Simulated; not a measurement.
# ZrAs: from a guess to a relaxed structure

The task: take a trial cell of ZrAs to zero force and stress.

Method: DFT PBE, scalar-relativistic, plane waves, PAW.

2 further runs of the same task are left out: 1 that didn't finish, 1 set aside as unsound or not needed.

## Step 1: The structure to begin with

It takes space group P6_3mc (No. 186, hexagonal). Conventional cell: a = 3.959 Å, b = 3.959 Å, c = 6.463 Å, α = 90.00°, β = 90.00°, γ = 120.00°. Around Zr (site symmetry 3m) lie 4 As at 2.40 to 2.49 Å. As (site symmetry 3m) is surrounded by 4 Zr at 2.40 to 2.49 Å.

As a file:

```cif
data_structure
_symmetry_space_group_name_H-M 'P 1'
_symmetry_Int_Tables_number 1
_cell_length_a 3.9590
_cell_length_b 3.9590
_cell_length_c 6.4633
_cell_angle_alpha 90.000
_cell_angle_beta 90.000
_cell_angle_gamma 120.000
_cell_volume 87.73
loop_
_atom_site_label
_atom_site_type_symbol
_atom_site_fract_x
_atom_site_fract_y
_atom_site_fract_z
_atom_site_occupancy
Zr1 Zr 0.33333 0.66667 0.00000 1
Zr2 Zr 0.66667 0.33333 0.50000 1
As1 As 0.33333 0.66667 0.38500 1
As2 As 0.66667 0.33333 0.88500 1
```

A structure generator made this guess: species swapped into a database cell of CdSe (P6_3mc, No. 186), with Zr on the Cd sites and As on the Se sites. The dimensions are guesses.

## Step 2: Probe: one point on a coarse mesh

input.yaml

```yaml
crystal:
  lattice:
    - [3.95900337, 0.0, 0.0]
    - [-1.97950169, 3.4285975, 0.0]
    - [0.0, 0.0, 6.46330305]
  atoms:
    - { symbol: Zr, position: [0.33333333, 0.66666667, 0.0] }
    - { symbol: Zr, position: [0.66666667, 0.33333333, 0.5] }
    - { symbol: As, position: [0.33333333, 0.66666667, 0.38499999] }
    - { symbol: As, position: [0.66666667, 0.33333333, 0.88499999] }
basis:
  ecutwfc: 420
kpoints:
  mp_grid: { grid: [6, 6, 4] }
hamiltonian:
  xc: pbe
scf:
  occupations: { method: gaussian, width: 0.1 }
  lower_state_search: "off"
output:
  forces: true
  stress: true
  eigenvalues: true
```

The run is started by

```sh
> dft run input.yaml --threads 1 --pin off --max-ram 2048MiB --backend cpu --events-out ev --progress --plain --runs-dir out
```

The log of the run (excerpt; [...] marks lines left out):

```text
[...]
SCF converged after 7 iterations
Free energy (F): -18079.805504 eV
[...]
E sigma→0 (E₀):  -18079.802152 eV
Entropy (-TS):   -0.006703 eV (-1.676 meV/atom)
Fermi energy:    12.756958 eV
[...]
--- Forces (eV/Å), atoms counted from 1 ---
  atom   1  Zr     0.00000000     0.00000000     0.79109583
  atom   2  Zr    -0.00000000    -0.00000000     0.79109583
  atom   3  As     0.00000000     0.00000000    -0.79105170
  atom   4  As    -0.00000000    -0.00000000    -0.79105170
[...]
--- Stress (GPa, compression-positive) ---
       32.375774      -0.000000       0.000000
        0.000000      32.375774       0.000000
        0.000000       0.000000      19.664809
  P = ⅓ Tr σ = 28.1388 GPa (281.388 kbar)
--- Band table (eV; the first three rows and the last of 21) ---
[...]
```

Wall time 5.8 s (1 thread of Arm Neoverse V1, shared host); peak memory 0.32 GiB.

The probe gives pressure 28.1 GPa, largest force 0.79 eV/Å, gap on this mesh none (metal). A guess like this is first relaxed loosely on the coarse mesh.

## Step 3: Coarse relaxation

input.yaml, as its differences from that of step 2:

```diff
@@ -23 +23,6 @@
   eigenvalues: true
+relax:
+  adjacent_minimum: "off"
+  f_tol: 0.04
+  max_steps: 70
+  cell: { stress_tol: 0.4 }
```

The run is started by

```sh
> dft run input.yaml --threads 1 --pin off --max-ram 2048MiB --backend cpu --events-out ev --progress --plain --runs-dir out
```

The log of the run:

```text
Warning: RAYON_NUM_THREADS=1 ignored (pool sized by the plan → 1); use --threads N
Engine: dft, aarch64-unknown-linux-gnu
Pseudopotentials: kind: paw
Pseudopotential: Zr, paw, valence charge 12, recommended cutoff 420 eV (normal), Zr.paw
Pseudopotential: As, paw, valence charge 15, recommended cutoff 420 eV (normal), As.paw
Functional definition: PBE
  parameter kappa = 0.804
  parameter beta = 0.06672455060314922
  exchange = pbe_x(kappa = kappa, mu = beta*pi^2/3)
  correlation = pbe_c(beta = beta)
Crystal: 4 atoms, lattice volume = 87.732 Å³
Basis set: ecut = 420 eV, 1761 PW (Γ), exchange–correlation on 54×54×90 points (8 copies of the dense FFT grid, shifted against one another)
Bands: 33, of which v1, the nominal top of the filled ones, is band 27 counted from 1 (26 counted from 0)
Symmetry: 12 space group operations
Space group: P63mc (ITA 186), of the structure as read, at distance tolerance 4.4e-5 Å
k-points: 21 of 144 (time reversal used)
Non-local potential: Zr, projectors of the file, l = 0: 3, l = 1: 2, l = 2: 2, l = 3: 2
Non-local potential: As, projectors of the file, l = 0: 2, l = 1: 2, l = 2: 3, l = 3: 1
PAW form: soft (Blöchl's): semilocal exchange-correlation on the pseudo side does not see the compensation charge
PAW one-centre angular grid: Zr, 590 points (default); XC on 64 Gauss nodes
PAW one-centre angular grid: As, 590 points (default); XC on 64 Gauss nodes
Initial density: superposition of atomic densities (neutral atoms: chi_scale 0, normalization atom), corrected by the library's trained network
Initial wavefunctions: pseudopotential atomic-orbital guess
Functional: x = pbe(κ = 0.804, μ = 0.2195149727645171), c = pbe(β = 0.06672455060314922)
SCF iter   1: F=—  HF=-18079.807099 eV  |F-HF|=—  |Δ(HF+E_count)|=         —  Δρ=3.34e-3  dr2=1.14e-2  ethr=1.77e-3  ⟨swp⟩=5.5  Hψ=2741  notcnv=0
preconditioner: auto → Kerker (q_TF=auto, 2.516 Å⁻¹)  [metal: Δε(μ)=0.083 eV  Ē_g=6.657 eV  σ=0.100 eV  W_gap=0.42  n_scr=22 (ndim 8)  ℏωp=16.8 eV  f_vac=0.000  D(μ)=1.30/eV (n_scr^D=2)]
SCF iter   2: F=—  HF=-18079.805639 eV  |F-HF|=—  |Δ(HF+E_count)|=   1.46e-3  Δρ=1.98e-3  dr2=3.97e-3  ethr=2.11e-5  ⟨swp⟩=1.3  Hψ=898  notcnv=0
SCF iter   3: F=—  HF=-18079.805471 eV  |F-HF|=—  |Δ(HF+E_count)|=   1.69e-4  Δρ=4.38e-4  dr2=2.58e-4  ethr=7.35e-6  ⟨swp⟩=2.0  Hψ=857  notcnv=0
SCF iter   4: F=—  HF=-18079.805522 eV  |F-HF|=—  |Δ(HF+E_count)|=   5.13e-5  Δρ=1.57e-4  dr2=3.09e-5  ethr=4.78e-7  ⟨swp⟩=2.0  Hψ=1205  notcnv=0
SCF iter   5: F=—  HF=-18079.805501 eV  |F-HF|=—  |Δ(HF+E_count)|=   2.08e-5  Δρ=9.11e-5  dr2=1.04e-5  ethr=5.73e-8  ⟨swp⟩=2.0  Hψ=1203  notcnv=0
SCF iter   6: F=—  HF=-18079.805503 eV  |F-HF|=—  |Δ(HF+E_count)|=   1.72e-6  Δρ=3.46e-5  dr2=1.56e-6  ethr=1.93e-8  ⟨swp⟩=2.0  Hψ=1192  notcnv=0
SCF iter   7: F=-18079.805504 eV  HF=-18079.805503 eV  |F-HF|=4.31e-8  |Δ(HF+E_count)|=   7.61e-7  Δρ=7.58e-6  dr2=8.38e-8  ethr=1.85e-10  ⟨swp⟩=6.6  Hψ=3379  notcnv=0
SCF 1 converged in 7 iterations: F = -18079.805504 eV  dr2 = 8.38e-8
relax step   1: F+E_penalty+E_count = -18079.80550354 eV  Δ(F+E_penalty+E_count) = +0.000e0 eV  max|allowed force component| = 7.911e-1 eV/Å  Δτ_max = 0.0000 Å  P = +28.139 GPa  Ω = 87.732 Å³  (7 SCF iters, dr2 threshold 1.00e-7 eV, accepted)
Crystal: 4 atoms, lattice volume = 99.910 Å³
Basis set: ecut = 420 eV, 1949 PW (Γ), exchange–correlation on 54×54×90 points (8 copies of the dense FFT grid, shifted against one another)
Initial density: handed on by an earlier stage of this run
Initial wavefunctions: those handed on with the density
iter 1 solved again at ethr=1.43e-4 eV; its pass at ethr=3.10e-3 eV (dr2=7.75e-2 eV) is discarded
SCF iter   1: F=—  HF=-18081.264489 eV  |F-HF|=—  |Δ(HF+E_count)|=         —  Δρ=6.79e-3  dr2=7.77e-2  ethr=1.43e-4  ⟨swp⟩=1.2  Hψ=3725  notcnv=0
preconditioner: auto → LDOS  [metal: Δε(μ)=0.047 eV  Ē_g=6.260 eV  σ=0.100 eV  W_gap=0.26  n_scr=22 (ndim 8)  ℏωp=15.8 eV  f_vac=0.023  D(μ)=2.03/eV (n_scr^D=10)  β→1.0]
SCF iter   2: F=—  HF=-18081.245918 eV  |F-HF|=—  |Δ(HF+E_count)|=   1.86e-2  Δρ=2.76e-3  dr2=1.10e-2  ethr=1.43e-4  ⟨swp⟩=2.1  Hψ=1028  notcnv=0
SCF iter   3: F=—  HF=-18081.244246 eV  |F-HF|=—  |Δ(HF+E_count)|=   1.67e-3  Δρ=1.09e-3  dr2=1.89e-3  ethr=2.04e-5  ⟨swp⟩=2.8  Hψ=1283  notcnv=0
SCF iter   4: F=—  HF=-18081.243876 eV  |F-HF|=—  |Δ(HF+E_count)|=   3.71e-4  Δρ=3.65e-4  dr2=2.25e-4  ethr=3.49e-6  ⟨swp⟩=2.0  Hψ=923  notcnv=0
SCF iter   5: F=—  HF=-18081.243826 eV  |F-HF|=—  |Δ(HF+E_count)|=   4.92e-5  Δρ=7.64e-5  dr2=9.87e-6  ethr=4.16e-7  ⟨swp⟩=2.9  Hψ=1230  notcnv=0
SCF iter   6: F=-18081.243825 eV  HF=-18081.243825 eV  |F-HF|=4.62e-8  |Δ(HF+E_count)|=   1.36e-6  Δρ=1.14e-5  dr2=1.88e-7  ethr=7.41e-10  ⟨swp⟩=5.4  Hψ=3558  notcnv=0
SCF 2 converged in 6 iterations: F = -18081.243825 eV  dr2 = 1.88e-7
relax step   2: F+E_penalty+E_count = -18081.24382514 eV  Δ(F+E_penalty+E_count) = -1.438e0 eV  max|allowed force component| = 2.338e-2 eV/Å  Δτ_max = 0.0121 Å  P = +9.910 GPa  Ω = 99.910 Å³  energy of the carried Pulay correction = -2.147e-3 eV  (6 SCF iters, dr2 threshold 4.00e-7 eV, accepted)
Crystal: 4 atoms, lattice volume = 107.792 Å³
Basis set: ecut = 420 eV, 2129 PW (Γ), exchange–correlation on 54×54×90 points (8 copies of the dense FFT grid, shifted against one another)
iter 1 solved again at ethr=4.64e-5 eV; its pass at ethr=3.10e-3 eV (dr2=2.51e-2 eV) is discarded
SCF iter   1: F=—  HF=-18081.586381 eV  |F-HF|=—  |Δ(HF+E_count)|=         —  Δρ=4.48e-3  dr2=2.51e-2  ethr=4.64e-5  ⟨swp⟩=1.4  Hψ=3964  notcnv=0
preconditioner: auto → LDOS  [metal: Δε(μ)=0.065 eV  Ē_g=5.962 eV  σ=0.100 eV  W_gap=0.32  n_scr=22 (ndim 8)  ℏωp=15.2 eV  f_vac=0.027  D(μ)=2.48/eV (n_scr^D=22)  β→1.0]
SCF iter   2: F=—  HF=-18081.582136 eV  |F-HF|=—  |Δ(HF+E_count)|=   4.25e-3  Δρ=1.68e-3  dr2=4.43e-3  ethr=4.64e-5  ⟨swp⟩=2.9  Hψ=1313  notcnv=0
SCF iter   3: F=—  HF=-18081.581160 eV  |F-HF|=—  |Δ(HF+E_count)|=   9.76e-4  Δρ=6.16e-4  dr2=6.69e-4  ethr=8.21e-6  ⟨swp⟩=2.0  Hψ=1220  notcnv=0
SCF iter   4: F=—  HF=-18081.581068 eV  |F-HF|=—  |Δ(HF+E_count)|=   9.20e-5  Δρ=2.15e-4  dr2=7.67e-5  ethr=1.24e-6  ⟨swp⟩=2.9  Hψ=1240  notcnv=0
SCF iter   5: F=—  HF=-18081.581057 eV  |F-HF|=—  |Δ(HF+E_count)|=   1.07e-5  Δρ=5.94e-5  dr2=6.17e-6  ethr=1.42e-7  ⟨swp⟩=2.0  Hψ=1221  notcnv=0
SCF iter   6: F=-18081.581056 eV  HF=-18081.581056 eV  |F-HF|=1.03e-7  |Δ(HF+E_count)|=   1.20e-6  Δρ=1.36e-5  dr2=2.85e-7  ethr=7.41e-10  ⟨swp⟩=5.6  Hψ=3816  notcnv=0
SCF 3 converged in 6 iterations: F = -18081.581056 eV  dr2 = 2.85e-7
relax step   3: F+E_penalty+E_count = -18081.58105561 eV  Δ(F+E_penalty+E_count) = -3.372e-1 eV  max|allowed force component| = 2.998e-2 eV/Å  Δτ_max = 0.0233 Å  P = +2.311 GPa  Ω = 107.792 Å³  energy of the carried Pulay correction = -3.395e-3 eV  (6 SCF iters, dr2 threshold 4.00e-7 eV, accepted)
[... from here on, the SCF cycles and remarks between the steps are left out ...]
relax step   4: F+E_penalty+E_count = -18081.76300438 eV  Δ(F+E_penalty+E_count) = -1.819e-1 eV  max|allowed force component| = 1.822e-1 eV/Å  Δτ_max = 0.0732 Å  P = -1.254 GPa  Ω = 110.591 Å³  energy of the carried Pulay correction = -3.815e-3 eV  (6 SCF iters, dr2 threshold 4.00e-7 eV, accepted)
relax step   5: F+E_penalty+E_count = -18082.05090130 eV  Δ(F+E_penalty+E_count) = -2.879e-1 eV  max|allowed force component| = 7.005e-1 eV/Å  Δτ_max = 0.0705 Å  P = -2.445 GPa  Ω = 109.190 Å³  energy of the carried Pulay correction = -3.606e-3 eV  (7 SCF iters, dr2 threshold 4.00e-7 eV, accepted)
relax step   6: F+E_penalty+E_count = -18082.62114379 eV  Δ(F+E_penalty+E_count) = -5.702e-1 eV  max|allowed force component| = 1.404e0 eV/Å  Δτ_max = 0.0824 Å  P = -3.699 GPa  Ω = 106.620 Å³  energy of the carried Pulay correction = -3.216e-3 eV  (7 SCF iters, dr2 threshold 4.00e-7 eV, accepted)
relax step   7: F+E_penalty+E_count = -18083.20020628 eV  Δ(F+E_penalty+E_count) = -5.791e-1 eV  max|allowed force component| = 7.596e-1 eV/Å  Δτ_max = 0.0926 Å  P = -1.887 GPa  Ω = 101.649 Å³  energy of the carried Pulay correction = -2.431e-3 eV  (7 SCF iters, dr2 threshold 4.00e-7 eV, accepted)
relax step   8: F+E_penalty+E_count = -18083.26859709 eV  Δ(F+E_penalty+E_count) = -6.839e-2 eV  max|allowed force component| = 1.417e-3 eV/Å  Δτ_max = 0.0417 Å  P = +0.473 GPa  Ω = 98.855 Å³  energy of the carried Pulay correction = -1.972e-3 eV  (6 SCF iters, dr2 threshold 4.00e-7 eV, accepted)
relax step   9: F+E_penalty+E_count = -18083.26943953 eV  Δ(F+E_penalty+E_count) = -8.424e-4 eV  max|allowed force component| = 7.145e-5 eV/Å  Δτ_max = 0.0001 Å  P = -0.008 GPa  Ω = 99.362 Å³  energy of the carried Pulay correction = -2.056e-3 eV  (4 SCF iters, dr2 threshold 4.00e-7 eV, accepted)
relax step  10: F+E_penalty+E_count = -18083.29745420 eV  Δ(F+E_penalty+E_count) = -2.801e-2 eV  max|allowed force component| = 7.286e-5 eV/Å  Δτ_max = 0.0000 Å  P = +0.410 GPa  Ω = 99.362 Å³  stress off target by 6.51e-1 GPa  SCF on the basis re-selected at this cell (its energy is not comparable with the rows above)  (6 SCF iters)
relax step  11: F+E_penalty+E_count = -18083.29853720 eV  Δ(F+E_penalty+E_count) = -1.083e-3 eV  max|allowed force component| = 3.840e-5 eV/Å  Δτ_max = 0.0000 Å  P = +0.040 GPa  Ω = 99.807 Å³  energy of the carried Pulay correction = -6.172e-5 eV  (4 SCF iters, dr2 threshold 4.00e-7 eV, accepted)
Basis set: ecut = 420 eV, 1919 PW (Γ), exchange–correlation on 64×64×72 points (8 copies of the dense FFT grid, shifted against one another)
iter 1 solved again at ethr=2.48e-8 eV; its pass at ethr=3.10e-3 eV (dr2=1.34e-5 eV) is discarded
SCF iter   1: F=—  HF=-18083.298567 eV  |F-HF|=—  |Δ(HF+E_count)|=         —  Δρ=1.53e-5  dr2=2.19e-7  ethr=2.48e-8  ⟨swp⟩=3.4  Hψ=4590  notcnv=0
preconditioner: auto → LDOS  [metal: Δε(μ)=0.048 eV  Ē_g=6.386 eV  σ=0.100 eV  W_gap=0.26  n_scr=22 (ndim 8)  ℏωp=15.8 eV  f_vac=0.056  D(μ)=3.92/eV (n_scr^D=22)  β→1.0]
SCF iter   2: F=—  HF=-18083.298603 eV  |F-HF|=—  |Δ(HF+E_count)|=   3.62e-5  Δρ=7.64e-6  dr2=9.63e-8  ethr=4.05e-10  ⟨swp⟩=2.0  Hψ=1219  notcnv=0
SCF iter   3: F=—  HF=-18083.298603 eV  |F-HF|=—  |Δ(HF+E_count)|=   1.17e-7  Δρ=3.28e-6  dr2=2.00e-8  ethr=1.78e-10  ⟨swp⟩=2.0  Hψ=1218  notcnv=0
SCF iter   4: F=-18083.298603 eV  HF=-18083.298603 eV  |F-HF|=4.47e-10  |Δ(HF+E_count)|=   5.37e-9  Δρ=9.19e-7  dr2=1.26e-9  ethr=4.74e-12  ⟨swp⟩=3.6  Hψ=2753  notcnv=0
SCF 12 converged in 4 iterations: F = -18083.298603 eV  dr2 = 1.26e-9
relax step  12: F+E_penalty+E_count = -18083.29860323 eV  Δ(F+E_penalty+E_count) = -6.603e-5 eV  max|allowed force component| = 2.722e-5 eV/Å  Δτ_max = 0.0000 Å  P = +0.040 GPa  Ω = 99.807 Å³  stress off target by 4.94e-2 GPa  SCF on the basis re-selected at this cell (its energy is not comparable with the rows above)  (4 SCF iters)
basis re-selected at this cell: Δ(F+E_penalty+E_count) = -6.603e-5 eV, ΔP = -0.001 GPa vs the last step (what re-selecting the basis moved, of the pressure what is left beyond the Pulay correction that the steps carried, after the strain that the cell walked since its last selection, with what the two solves' SCF thresholds leave and, on support functions, any second-order correction that the steps lacked; it is no measure of the basis error at this ecutwfc). The dense FFT grid was sized anew with the basis: this SCF ran on 32×32×36 points, the steps before it on 32×32×40, so part of this shift can come from that change (see relax.cell in the input reference). This SCF's stress stands 4.94e-2 GPa from its target on what of the cell is left free (relax.cell.stress_tol is 4.00e-1 GPa) and its largest allowed force component is 2.72e-5 eV/Å (relax.f_tol is 4.00e-2 eV/Å): within both
SCF converged after 4 iterations
Free energy (F): -18083.298603 eV
Harris-Foulkes:  -18083.298603 eV  (|F-HF|=4.47e-10)
Internal energy: -18083.278983 eV  (E = F + TS)
E sigma→0 (E₀):  -18083.288793 eV
Entropy (-TS):   -0.019620 eV (-4.905 meV/atom)
Fermi energy:    10.953894 eV
--- Per-component energies (eV) ---
  E_band       = -732.319702
  E_kinetic    = 874.285824
  E_local      = -5520.101434  (includes V_loc(G=0)·N_el)
  E_nonlocal   = -1180.683421
  E_hartree    = 2666.981490
  E_xc         = -482.938676
  E_vxc        = -542.078139  (∫ρ·V_xc dr)
  E_paw        = -9579.224759  (= ΣΔE_a)
  E_vpaw       = 302.293796  (= ΣTr[D̂ρ^β])
  E_aug_tail   = 0.000068  (compensation charges beyond the density's cutoff)
  E_ewald      = -4861.598074
  E_smearing   = -0.019620  (= −TS)
  E_closure    = -0.000000  (closes the sum)
  Σ components = -18083.298603   (vs F -18083.298603, Δ=0.00e0)
--- Forces (eV/Å), atoms counted from 1 ---
  atom   1  Zr    -0.00000000    -0.00000000     0.00002898
  atom   2  Zr     0.00000000     0.00000000     0.00002898
  atom   3  As     0.00000000     0.00000000    -0.00002547
  atom   4  As     0.00000000     0.00000000    -0.00002547
  max |Σ_I F_I| component: 7.03e-6 eV/Å
--- Stress (GPa, compression-positive) ---
        0.049420      -0.000000       0.000000
       -0.000000       0.049420      -0.000000
        0.000000      -0.000000       0.020540
  P = ⅓ Tr σ = 0.0398 GPa (0.398 kbar)
--- Band table (eV; the first three rows and the last of 21) ---
  k-point 0: bands = ["-38.6050", "-38.5868", "-24.4957", "-24.4926", "-24.4661", "-24.4661", "-24.4644", "-24.4644", "-24.4642", "-24.4642", "-24.4630", "-24.4630", "-16.7436", "-16.6911", "-16.6911", "-16.6278", "-16.6278", "-16.5853", "-1.1182", "0.0056", "7.4019", "7.4736", "7.4736", "7.8004", "7.8004", "10.3757", "10.3757", "10.8965", "11.1606", "12.6131", "12.6131", "13.3555", "14.1852"]
  k-point 1: bands = ["-38.6022", "-38.5893", "-24.4975", "-24.4954", "-24.4665", "-24.4665", "-24.4653", "-24.4653", "-24.4635", "-24.4635", "-24.4626", "-24.4626", "-16.7200", "-16.6815", "-16.6815", "-16.6368", "-16.6368", "-16.6081", "-0.8334", "0.0171", "6.8630", "7.3810", "7.3810", "7.5559", "7.5559", "8.5580", "11.0589", "11.0589", "12.0068", "12.8174", "12.8174", "14.0812", "14.9711"]
  k-point 2: bands = ["-38.5956", "-38.5956", "-24.4988", "-24.4988", "-24.4663", "-24.4663", "-24.4663", "-24.4663", "-24.4627", "-24.4627", "-24.4627", "-24.4627", "-16.6636", "-16.6636", "-16.6589", "-16.6589", "-16.6589", "-16.6589", "-0.2543", "-0.2543", "6.8923", "6.8923", "7.3297", "7.3297", "7.3297", "7.3297", "12.3185", "12.3185", "12.3185", "12.3185", "12.8820", "12.8820", "15.3782"]
  k-point 20: bands = ["-38.5946", "-38.5946", "-24.5006", "-24.5006", "-24.4652", "-24.4652", "-24.4649", "-24.4649", "-24.4623", "-24.4623", "-24.4603", "-24.4603", "-16.7640", "-16.7640", "-16.6777", "-16.6777", "-16.5860", "-16.5860", "0.2504", "0.2504", "5.9502", "5.9502", "7.6355", "7.6355", "8.1270", "8.1270", "10.7438", "10.7438", "12.7362", "12.7362", "12.8170", "12.8170", "13.3788"]
--- Relaxed structure (10 steps of the walk, 10 accepted, 2 SCFs on fresh bases) ---
  F+E_penalty+E_count = -18083.29860323 eV   max|allowed force component| = 2.722e-5 eV/Å   (the final SCF, on the basis selected at the relaxed cell)
  cell:  # Å, volume = 99.8070 Å³
    - [4.6263676230860105, 3.373367463153504e-9, 3.46053479769454e-33]
    - [-2.313183814464427, 4.006551887151631, -5.098777557128007e-33]
    - [4.9491630708916643e-33, -2.801582091911369e-33, 5.384560799854896]
  atoms:
    - { symbol: Zr, position: [0.3333333333333333, 0.6666666666666665, -0.05750021860909989] }
    - { symbol: Zr, position: [0.6666666666666666, 0.3333333333333333, 0.44249978139090007] }
    - { symbol: As, position: [0.3333333333333333, 0.6666666666666665, 0.44250020860909983] }
    - { symbol: As, position: [0.6666666666666666, 0.3333333333333333, 0.9425002086090999] }
```

Run time: 86 s. Hardware: 1 thread of Arm Neoverse V1, shared host; peak memory 0.36 GiB.

Relaxation path:

| step | E - E(step 1) (eV/cell) | largest force component (eV/Å) | pressure (GPa) | volume (Å³) |
| --- | --- | --- | --- | --- |
| 1 | 0.0000 | 0.7911 | 28.14 | 87.73 |
| 2 | -1.4383 | 0.0234 | 9.91 | 99.91 |
| 3 | -1.7756 | 0.0300 | 2.31 | 107.79 |
| 4 | -1.9575 | 0.1822 | -1.25 | 110.59 |
| 5 | -2.2454 | 0.7005 | -2.44 | 109.19 |
| 6 | -2.8156 | 1.4036 | -3.70 | 106.62 |
| 7 | -3.3947 | 0.7596 | -1.89 | 101.65 |
| 8 | -3.4631 | 0.0014 | 0.47 | 98.86 |
| 9 | -3.4639 | 0.0001 | -0.01 | 99.36 |
| 10 | -3.4919 | 0.0001 | 0.41 | 99.36 |
| 11 | -3.4930 | 0.0000 | 0.04 | 99.81 |
| 12 | -3.4931 | 0.0000 | 0.04 | 99.81 |

Step 1 is the start. Steps 10, 12 each repeat the geometry before them on a plane-wave basis chosen anew, so the energy can jump there without any move.

|  | before | after | change |
| --- | --- | --- | --- |
| a (Å) | 3.959 | 4.626 | +16.9 % |
| b (Å) | 3.959 | 4.626 | +16.9 % |
| c (Å) | 6.463 | 5.385 | -16.7 % |
| volume (Å³/atom) | 21.93 | 24.95 | +13.8 % |
| shortest distance (Å) | 2.404 | 2.671 | +11.1 % |
| space group (0.01 Å) | P6_3mc | P6_3/mmc | changed |

## Step 4: Spin check on a coarse mesh

input.yaml

```yaml
crystal:
  lattice:
    - [4.6263676231, 0.0, 0.0]
    - [-2.3131838115, 4.0065518888, 0.0]
    - [0.0, 0.0, 5.3845607999]
  atoms:
    - { symbol: Zr, position: [0.3333333333, 0.6666666667, 0.75], spin: 1.0 }
    - { symbol: Zr, position: [0.6666666667, 0.3333333333, 0.25], spin: 1.0 }
    - { symbol: As, position: [0.3333333333, 0.6666666667, 0.25] }
    - { symbol: As, position: [0.6666666667, 0.3333333333, 0.75] }
basis:
  ecutwfc: 420
kpoints:
  mp_grid: { grid: [6, 6, 4] }
hamiltonian:
  xc: pbe
scf:
  occupations: { method: gaussian, width: 0.1 }
  lower_state_search: "off"
output:
  forces: true
  stress: true
  eigenvalues: true
  populations: true
magnetization:
  spin_polarized: true
```

The run is started by

```sh
> dft run input.yaml --threads 1 --pin off --max-ram 2048MiB --backend cpu --events-out ev --progress --plain --runs-dir out
```

The log of the run (excerpt; [...] marks lines left out):

```text
[...]
SCF converged after 17 iterations
Magnetization: -0.0000 μB (27.0000 up, 27.0000 down)
Absolute magnetization: 0.0000 μB (∫|ρ↑−ρ↓|, with the PAW one-centre terms)
Spin contamination: 0.0000 ħ² per cell (⟨S²⟩ above its minimum at these occupations)
Per-site moments (μB) at R_I (Å): [(1.1882850574256818e-7, 1.1018017694269342), (1.18828505800303e-7, 1.1018017694269342), (-6.519258141981617e-7, 1.1018017694269342), (-6.519258141937936e-7, 1.1018017694269342)]
Free energy (F): -18083.298603 eV
[...]
E sigma→0 (E₀):  -18083.288793 eV
Entropy (-TS):   -0.019620 eV (-4.905 meV/atom)
Fermi energy:    10.953872 eV
[...]
--- Forces (eV/Å), atoms counted from 1 ---
  atom   1  Zr    -0.00000000    -0.00000000     0.00000000
  atom   2  Zr     0.00000000     0.00000000     0.00000000
  atom   3  As    -0.00000000    -0.00000000     0.00000000
  atom   4  As     0.00000000     0.00000000     0.00000000
[...]
--- Stress (GPa, compression-positive) ---
        0.049429      -0.000000       0.000000
       -0.000000       0.049429       0.000000
        0.000000       0.000000       0.020490
  P = ⅓ Tr σ = 0.0398 GPa (0.398 kbar)
--- Band table (eV; the first three rows and the last of 42) ---
[...]
--- Löwdin populations: 4 sites ---
  site symbol       q [e]    m [muB]
     0     Zr     11.5293     0.0000
     1     Zr     11.5293     0.0000
     2     As     15.3961    -0.0000
     3     As     15.3961    -0.0000
  spilling = 0.002765 (of n_electrons = 54.000000)
```

It took 18 s on 1 thread of Arm Neoverse V1, shared host; peak memory 0.42 GiB.

Site by site:

| atom | Löwdin electrons |
| --- | --- |
| Zr1 | 11.53 |
| Zr2 | 11.53 |
| As3 | 15.40 |
| As4 | 15.40 |

The same cell is solved with trial moments on Zr. The largest site moment that stays is 0.00 μB and the cell's total 0.00 μB. The workflow keeps spin only above 0.25 μB on a site, so the next run goes without spin.

(Continued in part 2 of 2.)
